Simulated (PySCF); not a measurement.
# CH₄BF₂OP: core binding energies at several levels of theory, part 3 of 4

PySCF 2.14.0. Atoms count from 0. Earlier steps stand in the parts before.

## Step 7: X-ray photoelectron lines: HF, X2C

What the job is given:

```
{"job": {"kind": "xps", "xc": "HF"}, "charge": 0, "multiplicity": 1}
F     -2.534910    -0.518855     0.529642
C     -1.360275     0.033604     0.841384
F     -1.221719     1.139786     0.091027
O     -0.378877    -0.875966     0.598869
B      0.688171    -0.839308    -0.250440
P      1.189881     0.558153    -1.453666
H     -1.360070     0.320572     1.905941
H      1.306055    -1.876337    -0.298921
H      1.128319     1.702275    -0.614702
H      2.592641     0.335724    -1.366203
```

With the program's defaults for keys left out, this is: delta-SCF UKS HF, pcX-2 on the ionised atom, pcseg-1 elsewhere, spin-free X2C.

The log of the run:

```text
ground state, core basis on atom 0 (F), 139 functions
  cycle   1  E = -680.16398981  |g| = 8.53e-01
  cycle   2  E = -680.29253796  |g| = 4.68e-01
  cycle   3  E = -680.32845700  |g| = 6.76e-02
  cycle   4  E = -680.33018988  |g| = 2.07e-02
  cycle   5  E = -680.33036898  |g| = 4.49e-03
  cycle   6  E = -680.33038409  |g| = 1.46e-03
  cycle   7  E = -680.33038546  |g| = 5.64e-04
  cycle   8  E = -680.33038566  |g| = 1.67e-04
  E(ground) = -680.33038566 Eh
hole in F 1s of atom 0
  cycle   1  E = -653.97447304  |g| = 2.56e+00
  cycle   2  E = -654.63559207  |g| = 1.16e+00
  cycle   3  E = -654.85254615  |g| = 9.09e-02
  cycle   4  E = -654.85462955  |g| = 2.60e-02
  cycle   5  E = -654.85491348  |g| = 1.22e-02
  cycle   6  E = -654.85501044  |g| = 3.57e-03
  cycle   7  E = -654.85502096  |g| = 1.10e-03
  cycle   8  E = -654.85502216  |g| = 4.33e-04
  E(ion) = -654.85502216 Eh   <S^2> = 0.7614   hole on atom = 1.000   binding energy = 693.220 eV
ground state, core basis on atom 1 (C), 139 functions
  cycle   1  E = -680.28657210  |g| = 6.67e-02
  cycle   2  E = -680.28701176  |g| = 3.84e-02
  cycle   3  E = -680.28722787  |g| = 3.30e-03
  cycle   4  E = -680.28723052  |g| = 7.56e-04
  cycle   5  E = -680.28723069  |g| = 3.75e-04
  E(ground) = -680.28723069 Eh
hole in C 1s of atom 1
  cycle   1  E = -668.79454674  |g| = 1.48e+00
  cycle   2  E = -669.08509492  |g| = 8.67e-01
  cycle   3  E = -669.30239269  |g| = 1.83e-01
  cycle   4  E = -669.31426688  |g| = 4.44e-02
  cycle   5  E = -669.31551273  |g| = 2.16e-02
  cycle   6  E = -669.31628982  |g| = 1.37e-02
  cycle   7  E = -669.31681310  |g| = 7.06e-03
  cycle   8  E = -669.31694551  |g| = 3.27e-03
  cycle   9  E = -669.31696728  |g| = 1.14e-03
  cycle  10  E = -669.31696936  |g| = 5.64e-04
  cycle  11  E = -669.31696995  |g| = 2.57e-04
  E(ion) = -669.31696995 Eh   <S^2> = 0.8066   hole on atom = 1.000   binding energy = 298.516 eV
ground state, core basis on atom 3 (O), 139 functions
  cycle   1  E = -680.30904534  |g| = 3.83e-02
  cycle   2  E = -680.30917155  |g| = 8.52e-03
  cycle   3  E = -680.30918198  |g| = 4.84e-03
  cycle   4  E = -680.30918570  |g| = 5.73e-04
  cycle   5  E = -680.30918585  |g| = 2.20e-04
  E(ground) = -680.30918585 Eh
hole in O 1s of atom 3
  cycle   1  E = -659.67601188  |g| = 2.21e+00
  cycle   2  E = -660.19980385  |g| = 1.15e+00
  cycle   3  E = -660.48167223  |g| = 1.13e-01
  cycle   4  E = -660.48530319  |g| = 2.96e-02
  cycle   5  E = -660.48569911  |g| = 1.40e-02
  cycle   6  E = -660.48587113  |g| = 4.99e-03
  cycle   7  E = -660.48589864  |g| = 1.55e-03
  cycle   8  E = -660.48590151  |g| = 5.20e-04
  cycle   9  E = -660.48590193  |g| = 1.96e-04
  E(ion) = -660.48590193 Eh   <S^2> = 0.7671   hole on atom = 1.000   binding energy = 539.419 eV
ground state, core basis on atom 4 (B), 139 functions
  cycle   1  E = -680.27188126  |g| = 4.85e-02
  cycle   2  E = -680.27214363  |g| = 2.84e-02
  cycle   3  E = -680.27228146  |g| = 3.23e-03
  cycle   4  E = -680.27228406  |g| = 6.99e-04
  cycle   5  E = -680.27228421  |g| = 2.70e-04
  E(ground) = -680.27228421 Eh
hole in B 1s of atom 4
  cycle   1  E = -672.60437131  |g| = 1.15e+00
  cycle   2  E = -672.82377539  |g| = 6.08e-01
  cycle   3  E = -672.99444614  |g| = 1.52e-01
  cycle   4  E = -673.00719056  |g| = 2.67e-02
  cycle   5  E = -673.00829022  |g| = 1.63e-02
  cycle   6  E = -673.00879344  |g| = 1.00e-02
  cycle   7  E = -673.00907288  |g| = 5.51e-03
  cycle   8  E = -673.00919297  |g| = 3.88e-03
  cycle   9  E = -673.00927542  |g| = 2.92e-03
  cycle  10  E = -673.00934514  |g| = 2.17e-03
  cycle  11  E = -673.00938573  |g| = 1.76e-03
  cycle  12  E = -673.00941970  |g| = 1.44e-03
  cycle  13  E = -673.00945930  |g| = 1.02e-03
  cycle  14  E = -673.00947501  |g| = 7.07e-04
  cycle  15  E = -673.00948329  |g| = 3.22e-04
  E(ion) = -673.00948329 Eh   <S^2> = 0.8470   hole on atom = 1.000   binding energy = 197.631 eV
ground state, core basis on atom 5 (P), 150 functions
  cycle   1  E = -680.37041092  |g| = 8.40e-02
  cycle   2  E = -680.37058541  |g| = 7.50e-03
  cycle   3  E = -680.37059519  |g| = 2.54e-03
  cycle   4  E = -680.37059684  |g| = 1.01e-03
  cycle   5  E = -680.37059726  |g| = 3.32e-04
  E(ground) = -680.37059726 Eh
hole in P 1s of atom 5
  cycle   1  E = -600.21451569  |g| = 4.68e+00
  cycle   2  E = -601.20894181  |g| = 1.06e+00
  cycle   3  E = -601.31978855  |g| = 9.81e-02
  cycle   4  E = -601.32210028  |g| = 2.41e-02
  cycle   5  E = -601.32231821  |g| = 7.71e-03
  cycle   6  E = -601.32235756  |g| = 3.02e-03
  cycle   7  E = -601.32237338  |g| = 1.69e-03
  cycle   8  E = -601.32238199  |g| = 8.19e-04
  cycle   9  E = -601.32238384  |g| = 3.67e-04
  E(ion) = -601.32238384 Eh   <S^2> = 0.7547   hole on atom = 1.000   binding energy = 2151.011 eV
hole in P 2p of atom 5
  cycle   1  E = -674.99678271  |g| = 1.34e+00
  cycle   2  E = -675.32411674  |g| = 4.52e-01
  cycle   3  E = -675.36068491  |g| = 3.18e-02
  cycle   4  E = -675.36123877  |g| = 1.81e-02
  cycle   5  E = -675.36143333  |g| = 7.80e-03
  cycle   6  E = -675.36154356  |g| = 4.40e-03
  cycle   7  E = -675.36159979  |g| = 2.02e-03
  cycle   8  E = -675.36161321  |g| = 7.94e-04
  cycle   9  E = -675.36161445  |g| = 3.14e-04
  E(ion) = -675.36161445 Eh   <S^2> = 0.7645   hole on atom = 1.002   binding energy = 136.301 eV
  2p3/2 = 136.009 eV   2p1/2 = 136.861 eV
```

It took 34 s on 1 thread of Arm Neoverse N1, shared host; peak memory 0.55 GiB.

Binding energies by hole, beside the orbital energy of the ground state; the difference holds orbital relaxation and, for a density functional, its self-interaction error:

```
     hole  stands for                  environment  ΔSCF (eV; 2p as the shell's mean)  −ε (eV)   ⟨S²⟩
F1s on F0      F0, F2      fluorine of a CF2 group                             693.22    717.2  0.761
C1s on C1          C1   sp3 CH bonded to 2 F and O                             298.52    312.7  0.807
O1s on O3          O3        oxygen bonded to C, B                             539.42    561.5  0.767
B1s on B4          B4      boron bonded to O, P, H                             197.63    208.7  0.847
P1s on P5          P5  phosphorus bonded to B, 2 H                            2151.01   2181.2  0.755
P2p on P5          P5  phosphorus bonded to B, 2 H                             136.29    146.2  0.764
```

Each hole run stands for the others of its class of like atoms.

With the spin-orbit splitting: P5 2p3/2 136.01, 2p1/2 136.86 eV. The table gives each 2p level as the mean over the whole 2p shell (two parts 2p3/2, one part 2p1/2), which differs a little from the single hole in the log.

## Step 8: X-ray photoelectron lines: SCAN, X2C

Settings changed since step 7:

```diff
@@ -1,2 +1,2 @@
-{"job": {"kind": "xps", "xc": "HF"}, "charge": 0, "multiplicity": 1}
+{"job": {"kind": "xps", "basis": "pcX-1"}, "charge": 0, "multiplicity": 1}
 F     -2.534910    -0.518855     0.529642
```

Level: delta-SCF UKS SCAN, pcX-1 on the ionised atom, pcseg-1 elsewhere, spin-free X2C.

The log of the run:

```text
ground state, core basis on atom 0 (F), 118 functions
  cycle   1  E = -682.35053286  |g| = 8.39e-01
  cycle   2  E = -682.16024055  |g| = 1.38e+00
  cycle   3  E = -682.46371181  |g| = 9.21e-02
  cycle   4  E = -682.46486849  |g| = 6.43e-02
  cycle   5  E = -682.46568483  |g| = 1.47e-02
  cycle   6  E = -682.46572553  |g| = 4.17e-03
  cycle   7  E = -682.46572861  |g| = 1.25e-03
  cycle   8  E = -682.46573016  |g| = 6.48e-04
  cycle   9  E = -682.46573056  |g| = 1.09e-04
  E(ground) = -682.48894937 Eh
hole in F 1s of atom 0
  cycle   1  E = -656.08582508  |g| = 2.57e+00
  cycle   2  E = -654.41918380  |g| = 2.52e+00
  cycle   3  E = -656.32132761  |g| = 1.06e+00
  cycle   4  E = -656.89962311  |g| = 3.98e-01
  cycle   5  E = -656.92083494  |g| = 2.93e-01
  cycle   6  E = -656.95029509  |g| = 7.22e-02
  cycle   7  E = -656.95229108  |g| = 1.49e-02
  cycle   8  E = -656.95242724  |g| = 6.56e-03
  cycle   9  E = -656.95245891  |g| = 1.15e-03
  cycle  10  E = -656.95246080  |g| = 3.62e-04
  E(ion) = -656.98269076 Eh   <S^2> = 0.7566   hole on atom = 1.000   binding energy = 694.061 eV
ground state, core basis on atom 1 (C), 118 functions
  cycle   1  E = -682.46601609  |g| = 3.53e-02
  cycle   2  E = -682.46591990  |g| = 3.97e-02
  cycle   3  E = -682.46620586  |g| = 7.88e-03
  cycle   4  E = -682.46621227  |g| = 4.43e-03
  cycle   5  E = -682.46621466  |g| = 4.59e-04
  E(ground) = -682.48638562 Eh
hole in C 1s of atom 1
  cycle   1  E = -670.98753965  |g| = 1.49e+00
  cycle   2  E = -661.88499759  |g| = 3.88e+00
  cycle   3  E = -671.12606818  |g| = 8.90e-01
  cycle   4  E = -671.39741282  |g| = 5.96e-01
  cycle   5  E = -671.50533758  |g| = 1.67e-01
  cycle   6  E = -671.51480162  |g| = 8.06e-02
  cycle   7  E = -671.51720435  |g| = 2.31e-02
  cycle   8  E = -671.51739020  |g| = 7.56e-03
  cycle   9  E = -671.51742800  |g| = 3.52e-03
  cycle  10  E = -671.51743604  |g| = 1.88e-03
  cycle  11  E = -671.51743889  |g| = 1.00e-03
  cycle  12  E = -671.51743931  |g| = 5.63e-04
  cycle  13  E = -671.51743992  |g| = 2.16e-04
  E(ion) = -671.54006007 Eh   <S^2> = 0.7744   hole on atom = 1.000   binding energy = 297.865 eV
ground state, core basis on atom 3 (O), 118 functions
  cycle   1  E = -682.47104659  |g| = 4.29e-02
  cycle   2  E = -682.47072444  |g| = 5.63e-02
  cycle   3  E = -682.47134750  |g| = 1.19e-02
  cycle   4  E = -682.47136306  |g| = 6.10e-03
  cycle   5  E = -682.47137011  |g| = 1.61e-03
  cycle   6  E = -682.47137024  |g| = 1.76e-04
  E(ground) = -682.48995524 Eh
hole in O 1s of atom 3
  cycle   1  E = -661.80891445  |g| = 2.22e+00
  cycle   2  E = -660.73250170  |g| = 2.43e+00
  cycle   3  E = -662.35173511  |g| = 7.18e-01
  cycle   4  E = -662.48829818  |g| = 4.83e-01
  cycle   5  E = -662.61704680  |g| = 8.01e-02
  cycle   6  E = -662.61946295  |g| = 5.17e-02
  cycle   7  E = -662.62122410  |g| = 1.04e-02
  cycle   8  E = -662.62126488  |g| = 2.89e-03
  cycle   9  E = -662.62127085  |g| = 9.35e-04
  cycle  10  E = -662.62127275  |g| = 7.02e-04
  cycle  11  E = -662.62127219  |g| = 3.87e-04
  E(ion) = -662.64307478 Eh   <S^2> = 0.7614   hole on atom = 1.000   binding energy = 540.061 eV
ground state, core basis on atom 4 (B), 118 functions
  cycle   1  E = -682.46699783  |g| = 3.28e-02
  cycle   2  E = -682.46671884  |g| = 4.59e-02
  cycle   3  E = -682.46714179  |g| = 8.65e-03
  cycle   4  E = -682.46714978  |g| = 4.38e-03
  cycle   5  E = -682.46715523  |g| = 4.15e-04
  E(ground) = -682.49018755 Eh
hole in B 1s of atom 4
  cycle   1  E = -674.80758860  |g| = 1.16e+00
  cycle   2  E = -673.24857666  |g| = 1.83e+00
  cycle   3  E = -675.00329674  |g| = 5.58e-01
  cycle   4  E = -675.11047161  |g| = 4.60e-01
  cycle   5  E = -675.21586851  |g| = 1.22e-01
  cycle   6  E = -675.22047319  |g| = 4.60e-02
  cycle   7  E = -675.22184010  |g| = 1.43e-02
  cycle   8  E = -675.22201712  |g| = 6.16e-03
  cycle   9  E = -675.22205247  |g| = 3.45e-03
  cycle  10  E = -675.22206843  |g| = 2.34e-03
  cycle  11  E = -675.22207719  |g| = 1.25e-03
  cycle  12  E = -675.22207833  |g| = 5.68e-04
  cycle  13  E = -675.22207996  |g| = 2.58e-04
  E(ion) = -675.24604672 Eh   <S^2> = 0.8236   hole on atom = 1.000   binding energy = 197.123 eV
ground state, core basis on atom 5 (P), 130 functions
  cycle   1  E = -682.58347290  |g| = 2.12e-01
  cycle   2  E = -682.58339462  |g| = 3.43e-02
  cycle   3  E = -682.58300135  |g| = 5.23e-02
  cycle   4  E = -682.58377675  |g| = 8.29e-03
  cycle   5  E = -682.58378836  |g| = 3.75e-03
  cycle   6  E = -682.58378931  |g| = 6.71e-04
  cycle   7  E = -682.58378858  |g| = 8.03e-05
  E(ground) = -682.57432402 Eh
hole in P 1s of atom 5
  cycle   1  E = -602.42794198  |g| = 4.71e+00
  cycle   2  E = -602.77172543  |g| = 2.07e+00
  cycle   3  E = -603.20903050  |g| = 8.31e-01
  cycle   4  E = -603.48394637  |g| = 4.40e-01
  cycle   5  E = -603.55226305  |g| = 1.90e-01
  cycle   6  E = -603.56666463  |g| = 3.33e-02
  cycle   7  E = -603.56711622  |g| = 1.45e-02
  cycle   8  E = -603.56722283  |g| = 3.58e-03
  cycle   9  E = -603.56722689  |g| = 1.43e-03
  cycle  10  E = -603.56722904  |g| = 5.26e-04
  cycle  11  E = -603.56722859  |g| = 1.27e-04
  E(ion) = -603.55916994 Eh   <S^2> = 0.7519   hole on atom = 1.000   binding energy = 2150.112 eV
hole in P 2p of atom 5
  cycle   1  E = -677.16145359  |g| = 1.38e+00
  cycle   2  E = -677.13044943  |g| = 1.12e+00
  cycle   3  E = -677.49061194  |g| = 3.31e-01
  cycle   4  E = -677.52953732  |g| = 1.83e-01
  cycle   5  E = -677.54085828  |g| = 5.06e-02
  cycle   6  E = -677.54203427  |g| = 1.41e-02
  cycle   7  E = -677.54209733  |g| = 6.63e-03
  cycle   8  E = -677.54211486  |g| = 2.03e-03
  cycle   9  E = -677.54211565  |g| = 6.36e-04
  cycle  10  E = -677.54211631  |g| = 4.14e-04
  E(ion) = -677.54309871 Eh   <S^2> = 0.7532   hole on atom = 1.002   binding energy = 136.907 eV
  2p3/2 = 136.683 eV   2p1/2 = 137.570 eV
```

Wall time 38 s (1 thread of Arm Neoverse N1, shared host); peak memory 0.55 GiB.

The holes in one table. −ε is the ground-state orbital energy:

```
     hole  stands for                  environment  ΔSCF (eV; 2p as the shell's mean)  −ε (eV)   ⟨S²⟩
F1s on F0      F0, F2      fluorine of a CF2 group                             694.06    667.3  0.757
C1s on C1          C1   sp3 CH bonded to 2 F and O                             297.86    280.0  0.774
O1s on O3          O3        oxygen bonded to C, B                             540.06    518.2  0.761
B1s on B4          B4      boron bonded to O, P, H                             197.12    181.5  0.824
P1s on P5          P5  phosphorus bonded to B, 2 H                            2150.11   2092.7  0.752
P2p on P5          P5  phosphorus bonded to B, 2 H                             136.98    125.7  0.753
```

Each hole run stands for the others of its class of like atoms.

With the spin-orbit splitting: P5 2p3/2 136.68, 2p1/2 137.57 eV. The table gives each 2p level as the mean over the whole 2p shell (two parts 2p3/2, one part 2p1/2), which differs a little from the single hole in the log.

[end of part 3 of 4]
